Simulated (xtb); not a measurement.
# Si2NH5F2 (SMILES N[Si](F)(F)[SiH3]) at GFN2-xTB

We compute a geometry optimisation of Si2NH5F2. 

The results are computed with xtb 6.7.1.

1 further run of the same task is left out (set aside as unsound or not needed).

## 1. The molecule

Si2NH5F2: 10 atoms, total charge 0, spin state singlet. As SMILES, `N[Si](F)(F)[SiH3]`. All atoms were displaced at random from a relaxed shape. The run starts from this shape.

Bond lengths: N1–Si2 1.786 Å, Si2–F3 1.703 Å, Si2–F4 1.523 Å, Si2–Si5 2.198 Å, N1–H6 0.937 Å, N1–H7 1.015 Å, Si5–H8 1.413 Å, Si5–H9 1.521 Å, Si5–H10 1.586 Å. Some angles: N1–Si2–F3 99.4°, N1–Si2–F4 98.0°, N1–Si2–Si5 127.5°, F3–Si2–F4 99.8°, F3–Si2–Si5 111.1°, F4–Si2–Si5 116.8°, Si2–N1–H6 117.4°, Si2–N1–H7 113.2°, Si2–Si5–H8 112.7°, Si2–Si5–H9 112.5°.

## 2. A geometry optimisation at GFN2-xTB

The input, xcontrol:

```
$opt
   hessian=old
$end
```

The input, struc.xyz:

```xyz
10

N     -1.15810000     0.65504000    -1.49209000
Si    -0.26811000    -0.48439000    -0.44400000
F      0.74283000    -1.20278000    -1.61182000
F     -1.34373000    -1.55799000    -0.33762000
Si     0.85041000    -0.01902000     1.38953000
H     -1.87310000     1.12424000    -1.11025000
H     -0.55544000     1.33122000    -1.94940000
H      0.03200000     0.52404000     2.40595000
H      1.55666000    -1.23695000     1.96613000
H      2.06734000     0.97824000     1.19239000
```

Launch:

```bash
$ xtb struc.xyz --gfn 2 -o normal -I xcontrol > struc.out 2> xtb.err
```

Standard output:

```text
* xtb version 6.7.1
   ID    Z sym.   atoms
    1    7 N      1
    2   14 Si     2, 5
    3    9 F      3, 4
    4    1 H      6-10

           -------------------------------------------------
          |                Calculation Setup                |
           -------------------------------------------------

          program call               : xtb struc.xyz --gfn 2 -o normal -I xcontrol
          coordinate file            : struc.xyz
          omp threads                :                     1

           -------------------------------------------------
          |                 G F N 2 - x T B                 |
           -------------------------------------------------

      * Hamiltonian:
        H0-scaling (s, p, d)           1.850000    2.230000    2.230000
        zeta-weighting                 0.500000
      * Dispersion:
        s8                             2.700000
        a1                             0.520000
        a2                             5.000000
        s9                             5.000000
      * Repulsion:
        kExp                           1.500000    1.000000
        rExp                           1.000000
      * Coulomb:
        alpha                          2.000000
        third order                    shell-resolved
        anisotropic                    true
        a3                             3.000000
        a5                             4.000000
        cn-shift                       1.200000
        cn-exp                         4.000000
        max-rad                        5.000000

          ...................................................
          :                      SETUP                      :
          :.................................................:
          :  # basis functions                  37          :
          :  # atomic orbitals                  35          :
          :  # shells                           17          :
          :  # electrons                        32          :
          :  max. iterations                   250          :
          :  Hamiltonian                  GFN2-xTB          :
          :  restarted?                      false          :
          :  GBSA solvation                  false          :
          :  PC potential                    false          :
          :  electronic temp.          300.0000000     K    :
          :  accuracy                    1.0000000          :
          :  -> integral cutoff          0.2500000E+02      :
          :  -> integral neglect         0.1000000E-07      :
          :  -> SCF convergence          0.1000000E-05 Eh   :
          :  -> wf. convergence          0.1000000E-03 e    :
          :  Broyden damping             0.4000000          :
          :  net charge                          0          :
          :  unpaired electrons                  0          :
          ...................................................

 iter      E             dE          RMSdq      gap      omega  full diag
   1    -18.5686988 -0.185687E+02  0.633E+00    4.21       0.0  T
   2    -18.6306337 -0.619349E-01  0.361E+00    3.98       1.0  T
   3    -18.6336782 -0.304455E-02  0.177E+00    4.34       1.0  T
[... 8 lines of this table left out ...]
  12    -18.6352355 -0.729024E-09  0.333E-04    4.25      94.9  T

   *** convergence criteria satisfied after 12 iterations ***

         #    Occupation            Energy/Eh            Energy/eV
      -------------------------------------------------------------
         1        2.0000           -0.8878654             -24.1600
       ...           ...                  ...                  ...
        10        2.0000           -0.4854834             -13.2107
        11        2.0000           -0.4777878             -13.0013
        12        2.0000           -0.4713038             -12.8248
[... 8 lines of this table left out ...]
        21                         -0.1579487              -4.2980
       ...                                ...                  ...
        35                          1.1784967              32.0685
      -------------------------------------------------------------
                  HL-Gap            0.1560927 Eh            4.2475 eV
             Fermi-level           -0.3158543 Eh           -8.5948 eV

 SCC (total)                   0 d,  0 h,  0 min,  0.014 sec
 SCC setup                      ...        0 min,  0.000 sec (  0.956%)
 Dispersion                     ...        0 min,  0.000 sec (  0.467%)
 classical contributions        ...        0 min,  0.000 sec (  0.500%)
 integral evaluation            ...        0 min,  0.002 sec ( 14.328%)
 iterations                     ...        0 min,  0.008 sec ( 53.167%)
 molecular gradient             ...        0 min,  0.004 sec ( 28.785%)
 printout                       ...        0 min,  0.000 sec (  1.621%)

[... 3 lines left out ...]
         :: total energy             -18.502960144121 Eh    ::
[... 39 lines left out ...]
          :   energy convergence         0.5000000E-05 Eh   :
          :   grad. convergence          0.1000000E-02 Eh/α :
[... 26 lines left out ...]
 * total energy  :   -18.5029601 Eh     change       -0.1149552E-09 Eh
[... 16 lines left out ...]
 * total energy  :   -18.5224513 Eh     change       -0.1949119E-01 Eh
[... 16 lines left out ...]
 * total energy  :   -18.5271352 Eh     change       -0.4683844E-02 Eh
[... 16 lines left out ...]
 * total energy  :   -18.5283192 Eh     change       -0.1183991E-02 Eh
[... 16 lines left out ...]
 * total energy  :   -18.5285960 Eh     change       -0.2768113E-03 Eh
[... 16 lines left out ...]
 * total energy  :   -18.5286663 Eh     change       -0.7034479E-04 Eh
[... 16 lines left out ...]
 * total energy  :   -18.5286951 Eh     change       -0.2879599E-04 Eh
[... 16 lines left out ...]
 * total energy  :   -18.5287174 Eh     change       -0.2231248E-04 Eh
[... 18 lines left out ...]
 * total energy  :   -18.5287233 Eh     change       -0.5866639E-05 Eh
[... 17 lines left out ...]
 * total energy  :   -18.5287254 Eh     change       -0.2127065E-05 Eh
[... 4 lines left out ...]
   *** GEOMETRY OPTIMIZATION CONVERGED AFTER 10 ITERATIONS ***
[... 2 lines left out ...]
 total energy gain   :        -0.0257653 Eh      -16.1680 kcal/mol
[... 15 lines left out ...]
 final structure:
[... 34 lines left out ...]
          |                Final Singlepoint                |
[... 18 lines left out ...]
          :  -> SCF convergence          0.1000000E-05 Eh   :
          :  -> wf. convergence          0.1000000E-03 e    :
[... 10 lines left out ...]
   *** convergence criteria satisfied after 3 iterations ***
[... 16 lines left out ...]
 SCC (total)                   0 d,  0 h,  0 min,  0.005 sec
 SCC setup                      ...        0 min,  0.000 sec (  1.394%)
 Dispersion                     ...        0 min,  0.000 sec (  0.552%)
 classical contributions        ...        0 min,  0.000 sec (  0.249%)
 integral evaluation            ...        0 min,  0.001 sec ( 23.057%)
 iterations                     ...        0 min,  0.001 sec ( 27.380%)
 molecular gradient             ...        0 min,  0.002 sec ( 45.322%)
 printout                       ...        0 min,  0.000 sec (  1.852%)

         :::::::::::::::::::::::::::::::::::::::::::::::::::::
         ::                     SUMMARY                     ::
         :::::::::::::::::::::::::::::::::::::::::::::::::::::
         :: total energy             -18.528725427072 Eh    ::
         :: gradient norm              0.000476729819 Eh/a0 ::
         :: HOMO-LUMO gap              4.662796037173 eV    ::
         ::.................................................::
         :: SCC energy               -18.644126942827 Eh    ::
         :: -> isotropic ES            0.058061396068 Eh    ::
         :: -> anisotropic ES          0.001792743768 Eh    ::
         :: -> anisotropic XC          0.001502461515 Eh    ::
         :: -> dispersion             -0.006124722010 Eh    ::
         :: repulsion energy           0.115401515755 Eh    ::
         :: add. restraining           0.000000000000 Eh    ::
         :: total charge              -0.000000000000 e     ::
         :::::::::::::::::::::::::::::::::::::::::::::::::::::

           -------------------------------------------------
          |                Property Printout                |
           -------------------------------------------------

    * Orbital Energies and Occupations

         #    Occupation            Energy/Eh            Energy/eV
      -------------------------------------------------------------
         1        2.0000           -0.8757946             -23.8316
       ...           ...                  ...                  ...
         4        2.0000           -0.6380137             -17.3612
         5        2.0000           -0.5833651             -15.8742
         6        2.0000           -0.5313180             -14.4579
[... 20 lines of this table left out ...]
        27                          0.0931154               2.5338
       ...                                ...                  ...
        35                          0.9980127              27.1573
      -------------------------------------------------------------
                  HL-Gap            0.1713546 Eh            4.6628 eV
             Fermi-level           -0.2984617 Eh           -8.1216 eV

     #   Z          covCN         q      C6AA      α(0)
     1   7 N        2.541    -0.394    30.226     8.165
     2  14 Si       3.180     0.558   141.515    25.157
     3   9 F        0.705    -0.284    12.155     4.117
[... 6 lines of this table left out ...]
    10   1 H        0.917    -0.108     5.872     3.790

 Mol. C6AA /au·bohr⁶  :       1849.654211
 Mol. C8AA /au·bohr⁸  :      72028.003461
 Mol. α(0) /au        :         75.497171

Wiberg/Mayer (AO) data.
largest (>0.10) Wiberg bond orders for each atom

 ---------------------------------------------------------------------------
     #   Z sym  total        # sym  WBO       # sym  WBO       # sym  WBO
 ---------------------------------------------------------------------------
     1   7 N    3.222 --     2 Si   1.169     6 H    0.966     7 H    0.964
     2  14 Si   4.206 --     1 N    1.169     4 F    1.077     3 F    1.076
                             5 Si   0.781
     3   9 F    1.170 --     2 Si   1.076
     4   9 F    1.172 --     2 Si   1.077
     5  14 Si   3.587 --     8 H    0.905    10 H    0.905     9 H    0.903
                             2 Si   0.781
     6   1 H    0.974 --     1 N    0.966
     7   1 H    0.973 --     1 N    0.964
     8   1 H    0.988 --     5 Si   0.905
     9   1 H    0.991 --     5 Si   0.903
    10   1 H    0.988 --     5 Si   0.905
 ---------------------------------------------------------------------------

Topologies differ in total number of bonds
Writing topology from bond orders to xtbtopo.mol

molecular dipole:
                 x           y           z       tot (Debye)
 q only:        0.133       1.107       0.537
   full:        0.061       1.272       0.463       3.444
molecular quadrupole (traceless):
                xx          xy          yy          xz          yz          zz
 q only:        0.724      -2.825      -0.418       0.803      -4.441      -0.306
  q+dip:        0.788      -4.153       0.723       0.104      -6.232      -1.511
   full:        0.879      -4.113       0.718      -0.208      -6.199      -1.597

           -------------------------------------------------
          |                Geometry Summary                 |
           -------------------------------------------------

      molecular mass/u    :      113.2142107
   center of mass at/Å    :       -0.0631488      -0.4962546      -0.2612495
  moments of inertia/u·Å² :        0.1290840E+03   0.2499567E+03   0.2527673E+03
rotational constants/cm⁻¹ :        0.1305943E+00   0.6744222E-01   0.6669231E-01

 * 9 selected distances

     #   Z          #   Z                                           value/Å
     1   7 N        2  14 Si                                      1.7133943
     2  14 Si       3   9 F                                       1.6052729
     2  14 Si       4   9 F                                       1.6054664
     2  14 Si       5  14 Si                                      2.2912466 (max)
     1   7 N        6   1 H                                       1.0054444
     1   7 N        7   1 H                                       1.0053488 (min)
     5  14 Si       8   1 H                                       1.4690550
     5  14 Si       9   1 H                                       1.4655322
     5  14 Si      10   1 H                                       1.4690596

 * 5 distinct bonds (by element types)

   Z      Z             #   av. dist./Å        max./Å        min./Å
   1 H    7 N           2     1.0053966     1.0054444     1.0053488
   1 H   14 Si          3     1.4678823     1.4690596     1.4655322
   7 N   14 Si          1     1.7133943     1.7133943     1.7133943
   9 F   14 Si          2     1.6053696     1.6054664     1.6052729
  14 Si  14 Si          1     2.2912466     2.2912466     2.2912466

optimized geometry written to: xtbopt.xyz

           -------------------------------------------------
          | TOTAL ENERGY              -18.528725427072 Eh   |
          | GRADIENT NORM               0.000476729819 Eh/α |
          | HOMO-LUMO GAP               4.662796037173 eV   |
           -------------------------------------------------

------------------------------------------------------------------------
------------------------------------------------------------------------
 total:
 * wall-time:     0 d,  0 h,  0 min,  0.114 sec
 *  cpu-time:     0 d,  0 h,  0 min,  0.114 sec
 * ratio c/w:     1.000 speedup
 SCF:
 * wall-time:     0 d,  0 h,  0 min,  0.015 sec
 *  cpu-time:     0 d,  0 h,  0 min,  0.015 sec
 * ratio c/w:     1.000 speedup
 ANC optimizer:
 * wall-time:     0 d,  0 h,  0 min,  0.083 sec
 *  cpu-time:     0 d,  0 h,  0 min,  0.083 sec
 * ratio c/w:     1.000 speedup
```

Standard error:

```text
normal termination of xtb
```

It also wrote xtbopt.xyz:

```text
10
 energy: -18.528725427072 gnorm: 0.000476729819 xtb: 6.7.1
N           -1.06146726934629        0.70812848477017       -1.42868220376353
Si          -0.23908867061283       -0.49959701788121       -0.53380118539772
F            0.71072026625503       -1.19900657828723       -1.62264909249078
F           -1.34788305216922       -1.63423217040822       -0.28742748325595
Si           0.90606584485220       -0.03697740915038        1.39607301758346
H           -1.88204392054822        1.15083329238762       -1.05240478212937
H           -0.54542821748172        1.34527325859314       -2.01046939710297
H            0.00914248976212        0.53841996096993        2.40729433249134
H            1.54033814449104       -1.21764265737021        1.98895787385069
H            1.96040438479790        0.95645083637639        1.15192892021480
```

Run time: 0.15 s. Hardware: 1 thread of Intel Xeon at 2.70GHz, shared host.

The path in brief:

```csv
step,energy from the first frame kept (eV)
0,0.0000
1,-0.5304
2,-0.6578
3,-0.6901
4,-0.6976
5,-0.6995
6,-0.7003
7,-0.7009
8,-0.7011
9,-0.7011
```

After the run. Bond lengths: N1–Si2 1.713 Å, Si2–F3 1.605 Å, Si2–F4 1.605 Å, Si2–Si5 2.291 Å, N1–H6 1.005 Å, N1–H7 1.005 Å, Si5–H8 1.469 Å, Si5–H9 1.466 Å, Si5–H10 1.469 Å. Some angles: N1–Si2–F3 103.7°, N1–Si2–F4 104.3°, N1–Si2–Si5 122.5°, F3–Si2–F4 101.8°, F3–Si2–Si5 111.3°, F4–Si2–Si5 111.0°, Si2–N1–H6 120.4°, Si2–N1–H7 120.2°, Si2–Si5–H8 110.7°, Si2–Si5–H9 113.2°.

## 3. Outcome

At GFN2-xTB:

```
                      quantity          value
       total energy at the end   -18.52873 Eh
                 dipole moment         3.44 D
                   HOMO energy      -10.45 eV
                   LUMO energy       -5.79 eV
                 HOMO–LUMO gap        4.66 eV
             dispersion energy  -16.08 kJ/mol
mean polarisability (D4 model)     75.5 bohr³
```

What this shows: At the final geometry: Bond lengths: N1–Si2 1.713 Å, Si2–F3 1.605 Å, Si2–F4 1.605 Å, Si2–Si5 2.291 Å, N1–H6 1.005 Å, N1–H7 1.005 Å, Si5–H8 1.469 Å, Si5–H9 1.466 Å, Si5–H10 1.469 Å. Some angles: N1–Si2–F3 103.7°, N1–Si2–F4 104.3°, N1–Si2–Si5 122.5°, F3–Si2–F4 101.8°, F3–Si2–Si5 111.3°, F4–Si2–Si5 111.0°, Si2–N1–H6 120.4°, Si2–N1–H7 120.2°, Si2–Si5–H8 110.7°, Si2–Si5–H9 113.2°. The optimisation took 10 steps and changed the energy by -0.701 eV.
